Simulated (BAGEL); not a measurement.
**A workflow on CH2FNOSn (SMILES O=C=[N][SnH2][F])**

Aim: a series of 15 runs (PBE0/ANO-RCC-VDZP, RI-MP2/ANO-RCC-VDZP) of CH2FNOSn. 

Program for the calculation: BAGEL 1.2.2.

**1. The molecule**

CH2FNOSn has 7 atoms, charge 0, and is taken as a singlet. As SMILES, `O=C=[N][SnH2][F]`. One bond was lengthened or shortened from a relaxed shape.

Bond lengths: O1–C2 1.165 Å, C2–N3 1.203 Å, N3–Sn4 2.002 Å, Sn4–F5 1.628 Å, Sn4–H6 1.690 Å, Sn4–H7 1.694 Å. Angles: O1–C2–N3 176.3°, C2–N3–Sn4 138.7°, N3–Sn4–F5 104.6°, N3–Sn4–H6 107.3°, N3–Sn4–H7 109.3°, F5–Sn4–H6 107.1°, F5–Sn4–H7 106.4°, H6–Sn4–H7 120.9°.

**2. A single-point energy at PBE0/ANO-RCC-VDZP (DKH2, density fitting with AutoAux) (run 1)**

job.json

```json
{ "bagel" : [

{
  "title" : "molecule",
  "basis" : "ano-rcc-vdzp.json",
  "df_basis" : "ano-rcc-vdzp-autoaux.json",
  "angstrom" : "true",
  "dkh" : "true",
  "geometry" : [
    { "atom" : "O", "xyz" : [      -0.376851,      -2.797551,      -1.162354 ] },
    { "atom" : "C", "xyz" : [      -0.276651,      -1.835051,      -0.514554 ] },
    { "atom" : "N", "xyz" : [      -0.176051,      -0.886451,       0.218646 ] },
    { "atom" : "Sn", "xyz" : [       0.002249,       1.103349,       0.087746 ] },
    { "atom" : "F", "xyz" : [      -0.877100,       1.510000,      -1.220100 ] },
    { "atom" : "H", "xyz" : [      -0.773751,       1.767849,       1.434446 ] },
    { "atom" : "H", "xyz" : [       1.608649,       1.500249,      -0.273954 ] }
  ]
},

{
  "title" : "ks",
  "xc_func" : "pbe0"
},

{
  "title" : "print",
  "file" : "orbitals.molden",
  "orbitals" : "true"
}

]}
```

The basis set ANO-RCC-VDZP is read from a file made from the Basis Set Exchange's data (not shown).

Command:

```
BAGEL_NUM_THREADS=1 BAGEL job.json > job.out
```

Standard output:

```text
* using 1 threads per process

  ===============================================================
  ===============================================================

  *** Geometry ***

  { "atom" : "O", "xyz" : [     -0.712145,     -5.286605,     -2.196531 ] },
  { "atom" : "C", "xyz" : [     -0.522795,     -3.467744,     -0.972366 ] },
  { "atom" : "N", "xyz" : [     -0.332688,     -1.675150,      0.413181 ] },
  { "atom" : "Sn", "xyz" : [      0.004250,      2.085027,      0.165816 ] },
  { "atom" : "F", "xyz" : [     -1.657479,      2.853486,     -2.305655 ] },
  { "atom" : "H", "xyz" : [     -1.462177,      3.340750,      2.710710 ] },
  { "atom" : "H", "xyz" : [      3.039906,      2.835060,     -0.517698 ] },

  Number of auxiliary basis functions:     1238

  Since a DF basis is specified, we compute 2- and 3-index integrals:
    o Being stored without compression. Storage requirement is 0.118 GB

  Number of basis functions:      109
  Number of electrons      :       82

    * METHOD: MOLECULE                             2.24

  *** Kohn-Sham DFT ***

    * Removing 12069 points whose weight is below 1.00e-10
    * Grid points: 92273

  === Nuclear Repulsion ===
   465.1430115562

       - DIIS with orbital gradients will be used.

  === KS iteration (pbe0 / ano-rcc-vdzp.json) ===
      0      -6251.00727263          0.08156972           0.72
      1      -5435.86552421          0.33265172           0.70
      2      -6073.41317898          0.09764918           0.71
      3      -5999.97129444          0.16616306           0.72
      4      -6173.88606606          0.19182495           0.71
      5      -6141.67263682          0.18778718           0.71
      6      -6141.91122116          0.18780775           0.75
      7      -6144.17194530          0.18475102           0.72
      8      -6153.47955755          0.12408596           0.70
      9      -6309.57316570          0.23356475           0.71
     10      -6332.30662685          0.21720028           0.79
     11      -6296.15263882          0.22566531           0.79
     12      -6295.84020851          0.22846801           0.74
     13      -6041.95633733          0.19971330           0.76
     14      -6233.22453510          0.12019189           0.77
     15      -6189.53843839          0.27734272           0.74
     16      -6247.13288826          0.40127024           0.75
     17      -6238.18539608          0.39281836           0.74
     18      -6186.32411680          0.25069004           0.73
     19      -6067.15949706          0.19881216           0.74
     20      -6231.26585930          0.11625034           0.74
     21      -6176.15033940          0.23618429           0.79
     22      -6177.33383398          0.23477174           0.78
     23      -6177.67365905          0.23520589           0.82
     24      -6178.64841082          0.23524291           0.78
     25      -6072.24407455          0.18219521           0.80
     26      -6155.55111480          0.11415189           0.78
[... 60 lines of this table left out ...]
     87      -6067.19881480          0.20109350           0.83
     88      -6067.77095602          0.19982831           0.81
     89      -6067.22327246          0.20107304           0.79
     90      -6065.61292628          0.20250218           0.79
     91      -6066.07691200          0.20179855           0.74
     92      -6155.33670127          0.11363812           0.70
     93      -6066.77872263          0.20236329           0.72
     94      -6068.44131319          0.19727108           0.79
     95      -6092.23612612          0.23776583           0.80
     96      -6068.85732511          0.19755540           0.79
     97      -6069.66347572          0.19818217           0.77
     98      -6155.29310933          0.11390055           0.80
     99      -6070.45450393          0.18812999           0.81
    * Max iteration reached in SCF.

    * Permanent dipole moment:
           (   -8.522459,  -202.535481,   -32.913688) a.u.

    * METHOD: KS                                  76.04

    * METHOD: PRINT                                0.02

  ===============================================================
```

Wall time 79 s (1 thread of AMD EPYC 9R45 (Zen 5), shared host); peak memory 0.69 GiB.

The iterations ended before the threshold was met.

**3. Bond 5-4 at 1.915 A: the energy at RI-MP2/ANO-RCC-VDZP (DKH2, density fitting with AutoAux) (run 2)**

input.json

```json
{ "bagel" : [

{
  "title" : "molecule",
  "basis" : "ano-rcc-vdzp.json",
  "df_basis" : "ano-rcc-vdzp-autoaux.json",
  "angstrom" : true,
  "dkh" : true,
  "geometry" : [
    { "atom" : "O", "xyz" : [      -0.221684,      -2.869307,      -0.931576 ] },
    { "atom" : "C", "xyz" : [      -0.121484,      -1.906807,      -0.283776 ] },
    { "atom" : "N", "xyz" : [      -0.020884,      -0.958207,       0.449424 ] },
    { "atom" : "Sn", "xyz" : [       0.157416,       1.031593,       0.318524 ] },
    { "atom" : "F", "xyz" : [      -0.877100,       1.510000,      -1.220100 ] },
    { "atom" : "H", "xyz" : [      -0.618584,       1.696093,       1.665224 ] },
    { "atom" : "H", "xyz" : [       1.763816,       1.428493,      -0.043176 ] }
  ]
},

{
  "title" : "hf",
  "charge" : 0
},

{
  "title" : "mp2",
  "charge" : 0,
  "ncore" : 22
}

]}
```

The basis set ANO-RCC-VDZP is read from a file made from the Basis Set Exchange's data (not shown).

Command:

```
BAGEL_NUM_THREADS=1 BAGEL input.json > input.out
```

Standard output:

```text
* using 1 threads per process

  ===============================================================
  ===============================================================

  *** Geometry ***

  { "atom" : "O", "xyz" : [     -0.418922,     -5.422204,     -1.760424 ] },
  { "atom" : "C", "xyz" : [     -0.229571,     -3.603343,     -0.536259 ] },
  { "atom" : "N", "xyz" : [     -0.039465,     -1.810749,      0.849288 ] },
  { "atom" : "Sn", "xyz" : [      0.297473,      1.949428,      0.601923 ] },
  { "atom" : "F", "xyz" : [     -1.657479,      2.853486,     -2.305655 ] },
  { "atom" : "H", "xyz" : [     -1.168954,      3.205151,      3.146817 ] },
  { "atom" : "H", "xyz" : [      3.333129,      2.699461,     -0.081591 ] },

  Number of auxiliary basis functions:     1238

  Since a DF basis is specified, we compute 2- and 3-index integrals:
    o Being stored without compression. Storage requirement is 0.118 GB

  Number of basis functions:      109
  Number of electrons      :       82

    * METHOD: MOLECULE                             2.15

  *** RHF ***

  === Nuclear Repulsion ===
   441.5513240458

      * DIIS with orbital gradients will be used.

  === RHF iteration (ano-rcc-vdzp.json) ===
      0      -6440.20601914          0.01967363           0.45
      1      -6440.37547299          0.01535660           0.47
      2      -6440.55688586          0.00172080           0.47
      3      -6440.55911056          0.00083978           0.47
      4      -6440.55967616          0.00019114           0.46
      5      -6440.55970961          0.00005338           0.47
      6      -6440.55971444          0.00002233           0.48
      7      -6440.55971541          0.00001143           0.48
      8      -6440.55971570          0.00000443           0.49
      9      -6440.55971575          0.00000254           0.50
     10      -6440.55971577          0.00000145           0.50
     11      -6440.55971577          0.00000064           0.49
     12      -6440.55971577          0.00000031           0.50
     13      -6440.55971577          0.00000015           0.49
     14      -6440.55971577          0.00000007           0.46
     15      -6440.55971577          0.00000003           0.46
     16      -6440.55971577          0.00000002           0.47
     17      -6440.55971577          0.00000001           0.47
     18      -6440.55971577          0.00000001           0.46
    * SCF iteration converged.

    * Permanent dipole moment:
           (   -0.861580,    -1.053096,    -1.220192) a.u.

    * METHOD: HF                                  10.62

  *** RHF ***

  === Nuclear Repulsion ===
   441.5513240458

      * DIIS with orbital gradients will be used.

  === RHF iteration (ano-rcc-vdzp.json) ===
      0      -6440.55971577          0.00000000           0.46
    * SCF iteration converged.

    * Permanent dipole moment:
           (   -0.861580,    -1.053096,    -1.220192) a.u.

  === DF-MP2 calculation ===

    * freezing 22 orbitals
    * 3-index integral transformation done
    * assembly done

      MP2 correlation energy:   -1.0852272724      0.21

      MP2 total energy:       -6441.6449430474

    * METHOD: MP2                                  1.83

  ===============================================================
```

Wall time 15 s (1 thread of AMD EPYC 9R45 (Zen 5), shared host); peak memory 0.43 GiB.

(Part 1 of 2 ends here.)
